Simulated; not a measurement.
**Ga2PN: how the settings move a single-point run**

Aim: see which settings change the result for Ga2PN, by how much, and at what cost. The cell is built on a prototype (ordering on zincblende) and needn't be the phase found in nature.

Program: an electronic-structure code. Level of theory: reference: DFT, r2SCAN, plane waves, PAW. These are calculated values, not measurements.

2 further runs of the same task are left out: 2 that didn't finish.

## 1. The starting structure

Symmetry: P-4m2, No. 115, tetragonal system. The conventional cell has a = 3.531 Å, b = 3.531 Å, c = 4.957 Å, α = 90.00°, β = 90.00°, γ = 90.00°. Around N (site symmetry -4m2) lie 4 Ga at 2.04 Å. Ga (site symmetry 2mm) is surrounded by 2 N at 2.04 Å and 2 P at 2.29 Å. P (site symmetry -4m2) is surrounded by 4 Ga at 2.29 Å.

As a file:

```cif
data_structure
_symmetry_space_group_name_H-M 'P-4m2'
_symmetry_Int_Tables_number 115
_cell_length_a 3.5309
_cell_length_b 3.5309
_cell_length_c 4.9571
_cell_angle_alpha 90.000
_cell_angle_beta 90.000
_cell_angle_gamma 90.000
_cell_volume 61.80
loop_
_atom_site_label
_atom_site_type_symbol
_atom_site_symmetry_multiplicity
_atom_site_Wyckoff_symbol
_atom_site_fract_x
_atom_site_fract_y
_atom_site_fract_z
_atom_site_occupancy
N1 N 1 a 0.00000 0.00000 0.00000 1
Ga1 Ga 2 g 0.00000 0.50000 0.79278 1
P1 P 1 c 0.50000 0.50000 0.50000 1
```

## 2. Reference

input.yaml

```yaml
crystal:
  lattice:
    - [3.530910308, 0.0, 0.0]
    - [0.0, 3.530910308, 0.0]
    - [0.0, 0.0, 4.9571255115]
  atoms:
    - { symbol: "N", position: [0.0, 0.0, 0.0] }
    - { symbol: Ga, position: [0.0, 0.5, 0.792783836] }
    - { symbol: P, position: [0.5, 0.5, 0.5] }
    - { symbol: Ga, position: [0.5, 0.0, 0.207216164] }
kpoints:
  mp_grid: { grid: [6, 6, 4] }
hamiltonian:
  xc: r2scan
scf:
  occupations: { method: fermi_dirac, width: 0.02 }
  n_extra_bands: 5
output:
  forces: true
  stress: true
  eigenvalues: true
```

Run with:

```
> dft run input.yaml --threads 4 --pin off --max-ram 3686MiB --backend cpu --events-out ev --progress --plain --runs-dir out
```

## 3. Changed: symmetry.detect false

Changes to input.yaml since step 2:

```diff
@@ -10,2 +10,3 @@
     - { symbol: Ga, position: [0.5, 0.0, 0.207216164] }
+  symmetry: { detect: false }
 kpoints:
```

## 4. Changed: xc_grid 1

Changes to input.yaml since step 2:

```diff
@@ -21 +21,3 @@
   eigenvalues: true
+basis:
+  xc_grid: 1
```

## 5. Variant: mixing.ndim 30

Changes to input.yaml since step 2:

```diff
@@ -17,2 +17,4 @@
   n_extra_bands: 5
+  mixing: { ndim: 30 }
+  max_iter: 90
 output:
```

## 6. Changing settings: mixing.ndim 2

Changes to input.yaml since step 2:

```diff
@@ -17,2 +17,4 @@
   n_extra_bands: 5
+  mixing: { ndim: 2 }
+  max_iter: 92
 output:
```

## 7. Variant: xc lda

Changes to input.yaml since step 2:

```diff
@@ -13,3 +13,3 @@
 hamiltonian:
-  xc: r2scan
+  xc: lda
 scf:
```

**Question.** What will these runs give? Wanted: for each run, ending; energy change; pressure; gap; force.

The runs gave:

| run | ending | energy change | pressure (GPa) | gap (eV) | force (eV/Å) | cycles | time |
| --- | --- | --- | --- | --- | --- | --- | --- |
| reference | converged | 0 | 0.0 | 0.00 | 0.02 | 7 | 5.8 s |
| 1: symmetry.detect false | converged | 0.0 meV/atom | 0.0 | 0.00 | 0.02 | 7 | 13 s |
| 2: xc_grid 1 | converged | 0.0 meV/atom | 0.0 | 0.00 | 0.02 | 7 | 5.2 s |
| 3: mixing.ndim 30 | converged | 0.0 meV/atom | 0.0 | 0.00 | 0.02 | 7 | 5.7 s |
| 4: mixing.ndim 2 | converged | 0.0 meV/atom | 0.0 | 0.00 | 0.02 | 11 | 7.1 s |
| 5: xc lda | converged | not comparable | -3.8 | 0.00 | 0.04 | 6 | 2.2 s |

Residual by cycle in the longest SCF loop of each run; runs are numbered as in the table. The quantity is the density residual dr2, in eV.

| cycle | reference | run 1 | run 2 | run 3 | run 4 | run 5 |
| --- | --- | --- | --- | --- | --- | --- |
| 1 | 0.0252 | 0.0252 | 0.0252 | 0.0252 | 0.0252 | 0.0796 |
| 2 | 0.00586 | 0.00586 | 0.00592 | 0.00586 | 0.00705 | 0.00694 |
| 3 | 0.00171 | 0.00171 | 0.00174 | 0.00171 | 0.00229 | 2.3e-4 |
| 4 | 0.0023 | 0.0023 | 0.00232 | 0.0023 | 0.00118 | 1.6e-5 |
| 5 | 5.1e-6 | 5.0e-6 | 5.2e-6 | 5.1e-6 | 2.7e-4 | 1.5e-6 |
| 6 | 1.0e-6 | 1.1e-6 | 1.1e-6 | 1.0e-6 | 5.3e-5 | 3.3e-8 |
| 7 | 4.9e-8 | 5.6e-8 | 4.8e-8 | 4.9e-8 | 1.1e-5 | - |
| 8 | - | - | - | - | 8.9e-6 | - |
| 9 | - | - | - | - | 1.0e-6 | - |
| 10 | - | - | - | - | 2.0e-7 | - |
| 11 | - | - | - | - | 6.8e-8 | - |

Of the converged runs whose energies compare with the reference's, none moves it noticeably. The pressure spans -3.8 to 0.0 GPa over the reference and the converged variants. Semilocal functionals close small gaps, so the missing gap need not be the real solid's. Of the variants the dearest is «symmetry.detect false» (13 s), the cheapest «xc lda» (2.2 s), on a shared host.

Cost: 7 timed runs behind this (inputs of 4 atoms; 1 unconverged or failed) lasted 2.2 to 66 s of wall time each (median 5.8 s), on 4 threads of Arm Neoverse N1. For example: r2SCAN single point, 5.8 s. The machines were shared, and the program was a development build.
